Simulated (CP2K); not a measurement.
**BNH6O3 (SMILES [NH3+][B-](O)(O)O): PM3**

Aim: the energy change on altering one bond length of BNH6O3 at PM3, from 2 runs. 

Program for the calculation: CP2K 2026.2.

### Step 1. The structure to begin with

The species is BNH6O3 (11 atoms), meant as a singlet with charge 0. SMILES: `[NH3+][B-](O)(O)O`. The shape comes from a force field and isn't a relaxed structure. This is one conformer, not always the lowest.

Bond lengths: N1–B2 1.480 Å, B2–O3 1.459 Å, B2–O4 1.533 Å, B2–O5 1.497 Å, N1–H6 1.089 Å, N1–H7 1.018 Å, N1–H8 1.089 Å, O3–H9 1.025 Å, O4–H10 0.979 Å, O5–H11 0.998 Å. Some angles: N1–B2–O3 107.4°, N1–B2–O4 112.9°, N1–B2–O5 109.5°, O3–B2–O4 108.8°, O3–B2–O5 110.2°, O4–B2–O5 108.0°, B2–N1–H6 111.9°, B2–N1–H7 113.5°, B2–N1–H8 109.6°, B2–O3–H9 107.4°.

### Step 2. The energy at PM3

The input, molecule.inp:

```
&GLOBAL
  PROJECT_NAME molecule
  RUN_TYPE ENERGY
  PRINT_LEVEL MEDIUM
&END GLOBAL
&FORCE_EVAL
  METHOD QS
  &DFT
    &QS
      METHOD PM3
      EPS_DEFAULT 1.0E-10
      &SE
        &COULOMB
          CUTOFF [angstrom] 50
          RC_RANGE [angstrom] 0
        &END COULOMB
        &EXCHANGE
          CUTOFF [angstrom] 50
          RC_RANGE [angstrom] 0
        &END EXCHANGE
      &END SE
    &END QS
    &POISSON
      PERIODIC NONE
      POISSON_SOLVER ANALYTIC
    &END POISSON
    &SCF
      SCF_GUESS ATOMIC
      EPS_SCF 1.0E-07
      MAX_SCF 50
      &OT
        MINIMIZER DIIS
        PRECONDITIONER FULL_ALL
      &END OT
      &OUTER_SCF
        EPS_SCF 1.0E-07
        MAX_SCF 5
      &END OUTER_SCF
    &END SCF
    &PRINT
      &MOMENTS
        PERIODIC F
        REFERENCE COM
        MAX_MOMENT 1
      &END MOMENTS
      &MO_CUBES
        NLUMO 5
        NHOMO -1
        WRITE_CUBE F
      &END MO_CUBES
      &HIRSHFELD OFF
      &END HIRSHFELD
    &END PRINT
  &END DFT
  &SUBSYS
    &CELL
      ABC 13.3 13.3 12.4
      PERIODIC NONE
    &END CELL
    &COORD
      UNIT bohr
      N     -2.0947614     0.5228872     0.0835259
      B      0.6374046    -0.0718096     0.1396508
      O      1.1576462    -1.3326349     2.5352566
      O      2.3071666     2.2877024    -0.0568808
      O      1.2778328    -1.7791771    -2.0225739
      H     -2.5923263     1.9685277     1.4605693
      H     -3.2199043    -1.0085468     0.3834254
      H     -2.5743739     1.3948069    -1.7173831
      H      3.0579548    -1.6994307     2.5957278
      H      1.8521206     2.9668700    -1.7156823
      H      0.3144504    -3.3570985    -1.6467073
    &END COORD
    &TOPOLOGY
      &CENTER_COORDINATES
      &END CENTER_COORDINATES
    &END TOPOLOGY
  &END SUBSYS
&END FORCE_EVAL
```

On the command line:

```sh
OMP_NUM_THREADS=1 cp2k.psmp -i molecule.inp -o molecule.out
```

The program printed:

```text
CP2K| version string:                                       CP2K version 2026.2
[...]
 GLOBAL| Method name                                                        CP2K
[...]
 GLOBAL| Run type                                                         ENERGY
[...]
                             - Atoms:                                         11
[...]
                             - Spherical basis functions:                     26
[...]
 Number of electrons:                                                         32
[...]
     1 OT DIIS     0.15E+00    0.0     0.35399415       -38.1883629965 -3.82E+01
[...]
     7 OT DIIS     0.15E+00    0.0     0.00000007       -44.0385964842 -5.07E-12
  *** SCF run converged in     7 steps ***
  Core-core repulsion energy [eV]:                           2653.03867971566160
  Core Hamiltonian energy [eV]:                             -1950.87016099285756
  Two-electron integral energy [eV]:                        -3801.03934431468679
  Electronic energy [eV]:                                   -3851.38983315020050
  Total energy [eV]:                                        -1198.35115343453936
  Atomic reference energy [eV]:                              1188.27911158960251
  Heat of formation [kcal/mol]:                              -232.26682113251096
[...]
 SE_DIPOLE| Moment [Debye]          6.61294489      -0.71417623       0.76516559
 SE_DIPOLE| Derivative [a.u.]       0.00000000       0.00000000       0.00000000
 *** WARNING in qs_scf_post_se.F:140 :: Printing of MO cube files not ***
 *** implemented for Semi-Empirical method.                           ***
 ENERGY| Total FORCE_EVAL ( QS ) energy [hartree]            -44.038596484162611
[...]
```

It took 0.56 s on 1 thread of Arm Neoverse V2, shared host.

### Step 3. The distorted shape at the same level

The input, run.inp:

```
&GLOBAL
 PROJECT run
 RUN_TYPE ENERGY
 PRINT_LEVEL MEDIUM
&END

&FORCE_EVAL
 METHOD Quickstep
 &DFT
  # Quickstep
  &QS
   METHOD PM3
   EPS_DEFAULT 1.0E-10
   &SE
    &COULOMB
     CUTOFF [angstrom] 50
     RC_RANGE [angstrom] 0
    &END
    &EXCHANGE
     CUTOFF [angstrom] 50
     RC_RANGE [angstrom] 0
    &END
   &END
  &END
  # cluster boundary conditions
  &POISSON
   PERIODIC NONE
   POISSON_SOLVER ANALYTIC
  &END
  # self-consistent field
  &SCF
   SCF_GUESS ATOMIC
   EPS_SCF 1.0E-07
   MAX_SCF 50
   &OT
    MINIMIZER DIIS
    PRECONDITIONER FULL_ALL
   &END
   &OUTER_SCF
    EPS_SCF 1.0E-07
    MAX_SCF 5
   &END
  &END
  # extra output
  &PRINT
   &MOMENTS
    PERIODIC F
    REFERENCE COM
    MAX_MOMENT 1
   &END
   &MO_CUBES
    NLUMO 5
    NHOMO -1
    WRITE_CUBE F
   &END
   &HIRSHFELD OFF
   &END
  &END
 &END
 # atoms, cell and kinds
 &SUBSYS
  &CELL
   ABC 13.3 13.3 12.4
   PERIODIC NONE
  &END
  &COORD
   UNIT bohr
   N     -2.1911053     0.3650856     0.1211144
   B      0.5410607    -0.2296112     0.1772393
   O      1.0613023    -1.4904364     2.5728451
   O      2.2108227     2.1299009    -0.0192922
   O      1.1814889    -1.9369787    -1.9849853
   H     -2.6886702     1.8107261     1.4981579
   H     -3.3162483    -1.1663484     0.4210140
   H     -2.6707178     1.2370053    -1.6797946
   H      2.9616109    -1.8572323     2.6333163
   H      1.7557767     2.8090684    -1.6780938
   H      0.3144504    -3.3570985    -1.6467073
  &END
  &TOPOLOGY
   &CENTER_COORDINATES
   &END
  &END
 &END
&END
```

On the command line:

```sh
OMP_NUM_THREADS=1 cp2k.psmp run.inp > run.out
```

The program printed:

```text
CP2K| version string:                                       CP2K version 2026.2
[...]
 GLOBAL| Method name                                                        CP2K
[...]
 GLOBAL| Run type                                                         ENERGY
[...]
                             - Atoms:                                         11
[...]
                             - Spherical basis functions:                     26
[...]
 Number of electrons:                                                         32
[...]
     1 OT DIIS     0.15E+00    0.0     0.35581489       -38.1387138551 -3.81E+01
[...]
     7 OT DIIS     0.15E+00    0.0     0.00000003       -44.0387383052 -1.31E-12
  *** SCF run converged in     7 steps ***
  Core-core repulsion energy [eV]:                           2659.99360459663876
  Core Hamiltonian energy [eV]:                             -1952.72583227942368
  Two-electron integral energy [eV]:                        -3811.24556979713134
  Electronic energy [eV]:                                   -3858.34861717798958
  Total energy [eV]:                                        -1198.35501258135082
  Atomic reference energy [eV]:                              1188.27911158960251
  Heat of formation [kcal/mol]:                              -232.35581517919752
[...]
 SE_DIPOLE| Moment [Debye]          6.61406086      -0.71210268       0.76844363
 SE_DIPOLE| Derivative [a.u.]       0.00000000       0.00000000       0.00000000
 *** WARNING in qs_scf_post_se.F:140 :: Printing of MO cube files not ***
 *** implemented for Semi-Empirical method.                           ***
 ENERGY| Total FORCE_EVAL ( QS ) energy [hartree]            -44.038738305204561
[...]
```

Run time: 0.56 s. Hardware: 1 thread of Arm Neoverse V2, shared host.

### Step 4. What came out

At PM3:

| quantity | value |
| --- | --- |
| first shape: total energy | -44.03860 Eh |
| first shape: dipole moment | 6.70 D |
| first shape: heat of formation | -232.3 kcal/mol |
| distorted shape: total energy | -44.03874 Eh |
| distorted shape: dipole moment | 6.70 D |
| distorted shape: heat of formation | -232.4 kcal/mol |
| energy change with the O5–H11 bond shortened from 0.998 to 0.898 Å | -0.004 eV |

**Reading.** With the O5–H11 bond shortened from 0.998 to 0.898 Å the energy falls by 0.00 eV (0.4 kJ/mol). The first shape isn't relaxed at this level, so the change isn't measured from a minimum.
